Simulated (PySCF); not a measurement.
**MnClO3 (MnO3Cl): levels of theory compared**

We compute a comparison of 6 runs (BHLYP/6-31G*, M06-L/6-31G*, TPSS/6-31G*, revPBE/6-31G*, wB97X/6-31G*, CCSD(T)/6-31G*) of MnClO3 (MnO3Cl). 

The results are computed with PySCF 2.14.0.

**1. The structure to begin with**

MnClO3: 5 atoms, total charge 0, spin state singlet. As SMILES, `[O]=[Mn](=[O])(=[O])[Cl]`. Geometry: a GFN2-xTB relaxation, a rough one for these elements and not checked as a minimum.

Bond lengths: O1–Mn2 1.473 Å, Mn2–O3 1.473 Å, Mn2–O4 1.473 Å, Mn2–Cl5 1.937 Å. Angles: O1–Mn2–O3 111.4°, O1–Mn2–O4 111.4°, O1–Mn2–Cl5 107.5°, O3–Mn2–O4 111.4°, O3–Mn2–Cl5 107.5°, O4–Mn2–Cl5 107.5°.

**2. The energy at BHLYP/6-31G(d) (spherical functions) (run 1)**

The input, job.py:

```python
# MnO3Cl
from pyscf import gto, dft

mol = gto.M(
    atom='''
O       -0.527090      -0.361680       1.372250
Mn      -0.001200      -0.120450       0.017760
O        1.384870      -0.601200      -0.113180
O       -0.874320      -0.711900      -1.010350
Cl       0.017750       1.795220      -0.266480
''',
    verbose=3,
    basis='6-31g*',
    max_memory=1860,
    spin=0,
)

mf = dft.RKS(mol, xc='bhandhlyp')
mf.grids.level = 5
mf.conv_tol = 1e-10
mf.kernel()
if not mf.converged:
    mf = mf.newton().run(mf.mo_coeff, mf.mo_occ)

energy = mf.e_tot
print(f'total energy: {energy:.8f} hartree')
```

Command:

```console
$ OMP_NUM_THREADS=1 python job.py
```

The program printed:

```text
converged SCF energy = -1836.35144631885
total energy: -1836.35144632 hartree
```

Wall time 40 s (1 thread of Intel Xeon at 2.70GHz, shared host); peak memory 0.49 GiB.

**3. The energy at M06-L/6-31G(d) (spherical functions) (run 2)**

The input, input.py:

```python
from pyscf import gto, dft

system = gto.M(
    atom='''
O   -0.527090  -0.361680   1.372250
Mn  -0.001200  -0.120450   0.017760
O    1.384870  -0.601200  -0.113180
O   -0.874320  -0.711900  -1.010350
Cl   0.017750   1.795220  -0.266480
''',
    max_memory=1860,
    basis='6-31g*',
    verbose=4,
    charge=0,
)

ks = dft.RKS(system)
ks.xc = 'm06-l'
ks.conv_tol = 1e-10
ks.grids.level = 5
ks.kernel()
if not ks.converged:
    ks = ks.newton().run(ks.mo_coeff, ks.mo_occ)

e_tot = ks.e_tot
print('Final energy', e_tot)
```

Command:

```console
$ OMP_NUM_THREADS=1 python input.py
```

The program printed:

```text
PySCF version 2.14.0

[... 54 lines left out ...]
WARN: HOMO -0.354601487610021 == LUMO -0.354534850610768
[... 46 lines left out ...]
converged SCF energy = -1836.64221429223
Final energy -1836.6422142922343
```

It took 85 s on 1 thread of Intel Xeon at 2.70GHz, shared host; peak memory 0.5 GiB.

Runs 3 to 5 aren't shown in full; the table further down has their settings and results.

**4. A single-point energy at CCSD(T)/6-31G(d) (spherical functions) (run 6)**

The input, start.xyz:

```xyz
5
ClMnO3
O     -0.527090    -0.361680     1.372250
Mn    -0.001200    -0.120450     0.017760
O      1.384870    -0.601200    -0.113180
O     -0.874320    -0.711900    -1.010350
Cl     0.017750     1.795220    -0.266480
```

The input, job.py:

```python
from pyscf import gto, scf, cc

mol = gto.M(
    atom='start.xyz',
    basis='6-31g*',
    verbose=4,
    max_memory=1860,
)

mf = scf.RHF(mol)
mf.conv_tol = 1e-10
mf.kernel()
if not mf.converged:
    mf = mf.newton().run(mf.mo_coeff, mf.mo_occ)

mycc = cc.CCSD(mf, frozen=13)
mycc.kernel()
e_t = mycc.ccsd_t()
e_tot = mycc.e_tot + e_t
print(f'total energy: {e_tot:.8f} hartree')
```

Command:

```console
$ OMP_NUM_THREADS=1 python job.py
```

The program printed:

```text
PySCF version 2.14.0

[... 40 lines left out ...]
WARN: HOMO -0.5852287776795 == LUMO -0.585140709812537
[... 56 lines left out ...]
converged SCF energy = -1833.21867819029
[... 12 lines left out ...]
Init t2, MP2 energy = -1834.85480202545  E_corr(MP2) -1.6361238351571
[... 24 lines left out ...]
CCSD converged
[... 2 lines left out ...]
total energy: -1834.63381323 hartree
```

Run time: 1.8 min. Hardware: 1 thread of Intel Xeon at 2.70GHz, shared host; peak memory 0.56 GiB.

**5. Overview of the runs**

```
run                                 level  integration grid  frozen core orbitals   energy (Eh)  dipole moment (D) of the reference  HOMO energy (eV)  LUMO energy (eV)  wall time
  1    BHLYP/6-31G* (spherical functions)                 5                     –  -1836.351446                                0.31            -11.18             -3.85       40 s
  2    M06-L/6-31G* (spherical functions)                 5                     –  -1836.642214                                0.36             -8.76             -5.53       85 s
  3     TPSS/6-31G* (spherical functions)                 5                     –  -1836.829490                                0.36             -8.39             -5.32       83 s
  4   revPBE/6-31G* (spherical functions)                 5                     –  -1836.490312                                0.34             -8.16             -5.21       47 s
  5    wB97X/6-31G* (spherical functions)                 5                     –  -1836.560788                                0.06            -12.21             -2.52       92 s
  6  CCSD(T)/6-31G* (spherical functions)                 –                    13  -1834.633813                                0.24            -13.30             -1.14    1.8 min
```

**6. Outcome**

| quantity | value |
| --- | --- |
| run 6: total energy | -1834.63381 Eh |
| run 6: dipole moment (Hartree–Fock density) | 0.24 D |
| run 6: HOMO energy (Hartree–Fock orbitals) | -13.30 eV |
| run 6: LUMO energy (Hartree–Fock orbitals) | -1.14 eV |
| run 6: HOMO–LUMO gap (Hartree–Fock orbitals) | 12.16 eV |
| run 6: correlation energy (13 core orbitals frozen) | -1415.1 mEh |
| run 6: (T) correction | -117.46 mEh |
| run 6: T1 diagnostic | 0.026 |

In words: Among the runs that give it from their own density at one geometry, the dipole moment runs from 0.06 D (wB97X/6-31G*) to 0.36 D (M06-L/6-31G*). Totals of different functionals can't be ranked against each other. In run 6 the T1 diagnostic is large, so a single reference may not serve. All runs together took 7.6 min, the longest 1.8 min.
